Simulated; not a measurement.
# CH6ClMgNO: two geometries relaxed, part 3 of 3

Are the two ends of the reaction (exchange4) separate minima, and which lies lower? Each is relaxed from a guess. Meant to form: Mg1–O6, H5–N2; to break: Mg1–N2, H5–O6. The start is a guess near the saddle point, from which both ends are pulled out.

RKS PBE0-D4/def2-SVP. Earlier steps stand in the parts before.

## 6. The output, continued: pulled along the bonds that form and break, towards end B

The log, continued:

```text
reference -22620.33279380 eV, -831.2818975597 hartree; 28, 28 occupied and 80, 80 virtual orbitals, 1117 factors
relax step  10: F+E_penalty+E_count = -22620.46822008 eV  Δ(F+E_penalty+E_count) = -2.033e-2 eV  max|allowed force component| = 1.916e0 eV/Å  E_restraint = 0.08187460 eV  max|allowed force component, restraints' pulls added| = 5.269e-1 eV/Å  Δτ_max = 0.0935 Å  (30 SCF iters, accepted)
  distance Mg 0 - O 5 = 1.9981 Å
  distance H 4 - N 1 = 1.0224 Å
  distance Mg 0 - N 1 = 3.4036 Å
  distance H 4 - O 5 = 2.2667 Å
these checks for a lower state are left out or cut short: starts, cluster_reference, orbital_swaps, neighbouring_geometries, increment
1117 factors; integrals over basis functions are off by at most 3.9e-4 eV
mean field -22620.33579168 eV, -831.2820077298 hartree, gradient 2.6e-5 eV, S^2 0.000000; 0 other end points of the search recorded, 0 dependent functions left out
the calculation of the forces begins
reference -22620.33583205 eV, -831.2820092136 hartree; 28, 28 occupied and 80, 80 virtual orbitals, 1117 factors
relax step  11: F+E_penalty+E_count = -22620.46963226 eV  Δ(F+E_penalty+E_count) = -1.412e-3 eV  max|allowed force component| = 1.844e0 eV/Å  E_restraint = 0.08520223 eV  max|allowed force component, restraints' pulls added| = 1.095e0 eV/Å  Δτ_max = 0.1927 Å  (29 SCF iters, rejected (line search))
  distance Mg 0 - O 5 = 1.9966 Å
  distance H 4 - N 1 = 1.0231 Å
  distance Mg 0 - N 1 = 3.4034 Å
  distance H 4 - O 5 = 2.2735 Å
these checks for a lower state are left out or cut short: starts, cluster_reference, orbital_swaps, neighbouring_geometries, increment
1117 factors; integrals over basis functions are off by at most 3.8e-4 eV
mean field evaluation 96: about -22620.3528 eV, gradient 9.4e-6 eV
mean field -22620.35283507 eV, -831.2826340632 hartree, gradient 9.4e-6 eV, S^2 0.000000; 0 other end points of the search recorded, 0 dependent functions left out
the calculation of the forces begins
reference -22620.35287547 eV, -831.2826355476 hartree; 28, 28 occupied and 80, 80 virtual orbitals, 1117 factors
relax step  12: F+E_penalty+E_count = -22620.48767344 eV  Δ(F+E_penalty+E_count) = -1.945e-2 eV  max|allowed force component| = 1.895e0 eV/Å  E_restraint = 0.08460730 eV  max|allowed force component, restraints' pulls added| = 2.197e-1 eV/Å  Δτ_max = 0.0941 Å  (30 SCF iters, accepted)
  distance Mg 0 - O 5 = 1.9970 Å
  distance H 4 - N 1 = 1.0221 Å
  distance Mg 0 - N 1 = 3.4026 Å
  distance H 4 - O 5 = 2.2673 Å
these checks for a lower state are left out or cut short: starts, cluster_reference, orbital_swaps, neighbouring_geometries, increment
1117 factors; integrals over basis functions are off by at most 3.9e-4 eV
mean field -22620.36664122 eV, -831.2831414297 hartree, gradient 9.7e-6 eV, S^2 0.000000; 0 other end points of the search recorded, 0 dependent functions left out
the calculation of the forces begins
reference -22620.36668162 eV, -831.2831429143 hartree; 28, 28 occupied and 80, 80 virtual orbitals, 1117 factors
relax step  13: F+E_penalty+E_count = -22620.50060940 eV  Δ(F+E_penalty+E_count) = -1.294e-2 eV  max|allowed force component| = 1.942e0 eV/Å  E_restraint = 0.08486958 eV  max|allowed force component, restraints' pulls added| = 1.572e-1 eV/Å  Δτ_max = 0.1000 Å  (30 SCF iters, accepted)
  distance Mg 0 - O 5 = 1.9971 Å
  distance H 4 - N 1 = 1.0219 Å
  distance Mg 0 - N 1 = 3.4017 Å
  distance H 4 - O 5 = 2.2675 Å
these checks for a lower state are left out or cut short: starts, cluster_reference, orbital_swaps, neighbouring_geometries, increment
1117 factors; integrals over basis functions are off by at most 3.9e-4 eV
mean field -22620.37332529 eV, -831.2833870645 hartree, gradient 1.2e-5 eV, S^2 0.000000; 0 other end points of the search recorded, 0 dependent functions left out
the calculation of the forces begins
reference -22620.37336573 eV, -831.2833885509 hartree; 28, 28 occupied and 80, 80 virtual orbitals, 1117 factors
relax step  14: F+E_penalty+E_count = -22620.50593000 eV  Δ(F+E_penalty+E_count) = -5.321e-3 eV  max|allowed force component| = 1.969e0 eV/Å  E_restraint = 0.08185631 eV  max|allowed force component, restraints' pulls added| = 4.259e-1 eV/Å  Δτ_max = 0.1463 Å  (29 SCF iters, accepted)
  distance Mg 0 - O 5 = 1.9984 Å
  distance H 4 - N 1 = 1.0218 Å
  distance Mg 0 - N 1 = 3.4020 Å
  distance H 4 - O 5 = 2.2680 Å
these checks for a lower state are left out or cut short: starts, cluster_reference, orbital_swaps, neighbouring_geometries, increment
1117 factors; integrals over basis functions are off by at most 3.8e-4 eV
mean field -22620.39585339 eV, -831.2842149570 hartree, gradient 1.9e-5 eV, S^2 0.000000; 0 other end points of the search recorded, 0 dependent functions left out
the calculation of the forces begins
reference -22620.39589393 eV, -831.2842164469 hartree; 28, 28 occupied and 80, 80 virtual orbitals, 1117 factors
relax step  15: F+E_penalty+E_count = -22620.52698260 eV  Δ(F+E_penalty+E_count) = -2.105e-2 eV  max|allowed force component| = 2.066e0 eV/Å  E_restraint = 0.08592958 eV  max|allowed force component, restraints' pulls added| = 1.137e-1 eV/Å  Δτ_max = 0.2000 Å  (29 SCF iters, accepted)
  distance Mg 0 - O 5 = 1.9967 Å
  distance H 4 - N 1 = 1.0213 Å
  distance Mg 0 - N 1 = 3.4015 Å
  distance H 4 - O 5 = 2.2677 Å
1117 factors; integrals over basis functions are off by at most 3.8e-4 eV
mean field evaluation 128: about -22620.3958 eV, gradient 1.6e-1 eV
mean field -22620.39585339 eV, -831.2842149570 hartree, gradient 1.9e-5 eV, S^2 0.000000; 1 other end points of the search recorded, 0 dependent functions left out
the calculation of the forces begins
reference -22620.39589393 eV, -831.2842164469 hartree; 28, 28 occupied and 80, 80 virtual orbitals, 1117 factors
Total energy: -22620.52702314 eV, -831.2890353567 hartree
Atom 0 at     0.778525    -1.082900     2.202808 Å, force     1.219368     0.710297    -2.065567 eV/Å
Atom 1 at    -0.318462     0.910544    -0.325602 Å, force     0.184538    -0.300323     0.531078 eV/Å
Atom 2 at    -1.150506     0.431016    -1.403787 Å, force    -0.011944    -0.009852    -0.056225 eV/Å
Atom 3 at    -0.395339    -1.673041     3.966703 Å, force    -0.000575     0.000642     0.011477 eV/Å
Atom 4 at     0.652887     0.616506    -0.440003 Å, force     0.085610    -0.058911     0.023069 eV/Å
Atom 5 at     2.060748    -0.737839     0.711673 Å, force    -1.461160    -0.344627     1.609549 eV/Å
Atom 6 at    -0.327808     1.925032    -0.265641 Å, force    -0.006331     0.014727    -0.003839 eV/Å
Atom 7 at    -0.877483     0.814135    -2.406439 Å, force    -0.017031    -0.002462    -0.047794 eV/Å
Atom 8 at    -1.099469    -0.667444    -1.449593 Å, force    -0.015825    -0.005890    -0.014830 eV/Å
Atom 9 at    -2.204620     0.695026    -1.226074 Å, force    -0.012235    -0.000389     0.009028 eV/Å
Atom 10 at     2.881427    -1.231133     0.636153 Å, force     0.035585    -0.003212     0.004054 eV/Å
Dipole moment:     0.226798     0.150296    -0.418467 e Å
```

Wall time 36 s (2 threads of AMD EPYC 9R14 (Zen 4), shared host); peak memory 0.26 GiB.

Relaxation path:

```
step  energy from step 1 (eV)  largest force component (eV/Å)
   1                   0.0000                          3.5247
   2                   0.3267                          3.6519
   3                   0.3246                          3.8188
   4                   0.1830                          3.2560
   5                  -0.3237                          2.6346
   6                  -0.5802                          2.2996
   7                  -0.7495                          2.0405
   8                  -0.8449                          1.6498
   9                  -0.9326                          1.8104
  10                  -0.9529                          1.9161
 11x                  -0.9543                          1.8441
  12                  -0.9724                          1.8950
  13                  -0.9853                          1.9423
  14                  -0.9906                          1.9687
  15                  -1.0117                          2.0656
```

Step 1 is the start. 1 step was tried and not accepted (marked x). Energies and forces in the table leave out the springs, which the log lists apart; the run stops on the force with the springs' pull added.

After: Bond lengths: N2–C3 1.444 Å, Mg1–Cl4 2.199 Å, N2–H5 1.021 Å, Mg1–O6 1.997 Å, N2–H7 1.016 Å, C3–H8 1.108 Å, C3–H9 1.101 Å, C3–H10 1.101 Å, O6–H11 0.960 Å. Angles: N2–C3–H8 114.8°, N2–C3–H9 109.6°, N2–C3–H10 110.6°, H8–C3–H9 107.2°, H8–C3–H10 107.4°, H9–C3–H10 106.9°, C3–N2–H5 111.6°, C3–N2–H7 111.7°, H5–N2–H7 107.6°, Cl4–Mg1–O6 171.1°, Mg1–O6–H11 121.2°.

Pairs that crossed the distance rule for bonds on the way: came closer N2–H5; moved apart Mg1–N2.

## 7. Relaxing end B

It starts where the restrained run ended.

input.yaml reads:

```yaml
crystal:
  periodic: [false, false, false]
  atoms:
    - { symbol: Mg, position_ang: [0.778525, -1.0829, 2.202808] }
    - { symbol: "N", position_ang: [-0.318462, 0.910544, -0.325602] }
    - { symbol: C, position_ang: [-1.150506, 0.431016, -1.403787] }
    - { symbol: Cl, position_ang: [-0.395339, -1.673041, 3.966703] }
    - { symbol: H, position_ang: [0.652887, 0.616506, -0.440003] }
    - { symbol: O, position_ang: [2.060748, -0.737839, 0.711673] }
    - { symbol: H, position_ang: [-0.327808, 1.925032, -0.265641] }
    - { symbol: H, position_ang: [-0.877483, 0.814135, -2.406439] }
    - { symbol: H, position_ang: [-1.099469, -0.667444, -1.449593] }
    - { symbol: H, position_ang: [-2.20462, 0.695026, -1.226074] }
    - { symbol: H, position_ang: [2.881427, -1.231133, 0.636153] }
basis:
  gaussian: { orbitals: def2-SVP }
hamiltonian:
  xc: pbe0
  dispersion: d4
relax:
  f_tol: 0.03
  max_steps: 50
```

The run is started by

```
> dft run input.yaml --threads 2 --pin off --max-ram 3072MiB --backend cpu --events-out ev --progress --plain --runs-dir out
```

Standard output, shortened:

```text
Warning: RAYON_NUM_THREADS=2 ignored (pool sized by the plan → 2); use --threads N
[...]
Functional definition: PBE0
[...]
1111 factors; integrals over basis functions are off by at most 3.9e-4 eV
[...]
mean field -22620.39585820 eV, -831.2842151338 hartree, gradient 2.7e-5 eV, S^2 0.000000; 0 other end points of the search recorded, 0 dependent functions left out
[...]
reference -22620.39589864 eV, -831.2842166199 hartree; 28, 28 occupied and 80, 80 virtual orbitals, 1111 factors
[...]
relax step  11: F+E_penalty+E_count = -22621.75286554 eV  Δ(F+E_penalty+E_count) = -1.552e-2 eV  max|allowed force component| = 2.273e-1 eV/Å  Δτ_max = 0.1689 Å  (30 SCF iters, accepted)
[...]
relax step  12: F+E_penalty+E_count = -22621.76164252 eV  Δ(F+E_penalty+E_count) = -8.777e-3 eV  max|allowed force component| = 1.660e-1 eV/Å  Δτ_max = 0.0789 Å  (30 SCF iters, accepted)
[...]
1111 factors; integrals over basis functions are off by at most 3.9e-4 eV
```

## 8. The output, continued: end point B relaxed

Output, continued, shortened:

```text
[...]
mean field -22621.60620149 eV, -831.3286944292 hartree, gradient 7.9e-6 eV, S^2 0.000000; 0 other end points of the search recorded, 0 dependent functions left out
[...]
reference -22621.60624262 eV, -831.3286959410 hartree; 28, 28 occupied and 80, 80 virtual orbitals, 1111 factors
[...]
Atom 7 at    -1.485545     0.998254    -1.794539 Å, force     0.002600     0.000068     0.001996 eV/Å
Atom 8 at    -1.040248    -0.696140    -1.460674 Å, force    -0.000075     0.006863     0.006284 eV/Å
Atom 9 at    -2.017878     0.195252    -0.279791 Å, force     0.002009    -0.000117    -0.001687 eV/Å
Atom 10 at     3.137091    -1.338105     1.101187 Å, force    -0.007614     0.007697    -0.005729 eV/Å
Dipole moment:     0.034707     0.578304    -0.830038 e Å
```

Wall time 42 s (2 threads of AMD EPYC 9R14 (Zen 4), shared host); peak memory 0.25 GiB.

Step by step:

```
step  energy from step 1 (eV)  largest force component (eV/Å)
   1                   0.0000                          2.0656
   2                  -0.3512                          1.2294
   3                  -0.5967                          0.4901
   4                  -0.8251                          0.5252
   5                  -1.0321                          0.3035
   6                  -1.1181                          0.3968
   7                  -1.1273                          0.5988
   8                  -1.1904                          0.3897
   9                  -1.1953                          0.3365
  10                  -1.2104                          0.6693
  11                  -1.2259                          0.2273
  12                  -1.2347                          0.1660
  13                  -1.2431                          0.1124
  14                  -1.2462                          0.1465
  15                  -1.2472                          0.1331
  16                  -1.2489                          0.0812
  17                  -1.2499                          0.0463
  18                  -1.2503                          0.0296
  19                  -1.2505                          0.0086
```

Step 1 is the start.

After: Bond lengths: Mg1–N2 2.146 Å, N2–C3 1.467 Å, Mg1–Cl4 2.239 Å, N2–H5 1.022 Å, Mg1–O6 1.813 Å, N2–H7 1.021 Å, C3–H8 1.102 Å, C3–H9 1.100 Å, C3–H10 1.099 Å, O6–H11 0.956 Å. Angles (14 of 16 angles, heavy atoms first): Mg1–N2–C3 114.8°, N2–Mg1–Cl4 105.9°, N2–Mg1–O6 98.8°, Cl4–Mg1–O6 155.3°, Mg1–N2–H5 103.8°, Mg1–N2–H7 110.7°, C3–N2–H5 111.4°, C3–N2–H7 109.8°, N2–C3–H8 113.1°, N2–C3–H9 109.4°, N2–C3–H10 109.2°, Mg1–O6–H11 137.3°, H5–N2–H7 105.8°, H8–C3–H9 108.2°.

Pairs that crossed the distance rule for bonds on the way: came closer Mg1–N2.

## 9. Summary of results

This closing draws on all 3 parts.

| quantity | value |
| --- | --- |
| end A | 25 moves, 1.918 eV lower |
| end B | 18 moves, 1.250 eV lower |
| largest difference between the ends | 0.04 Å |
| end B relative to end A | -0.000 eV |

Both starts fell into the same minimum (no atom differs by more than 0.04 Å), so from this start no second minimum was found and no band was run; another arrangement could still be one.
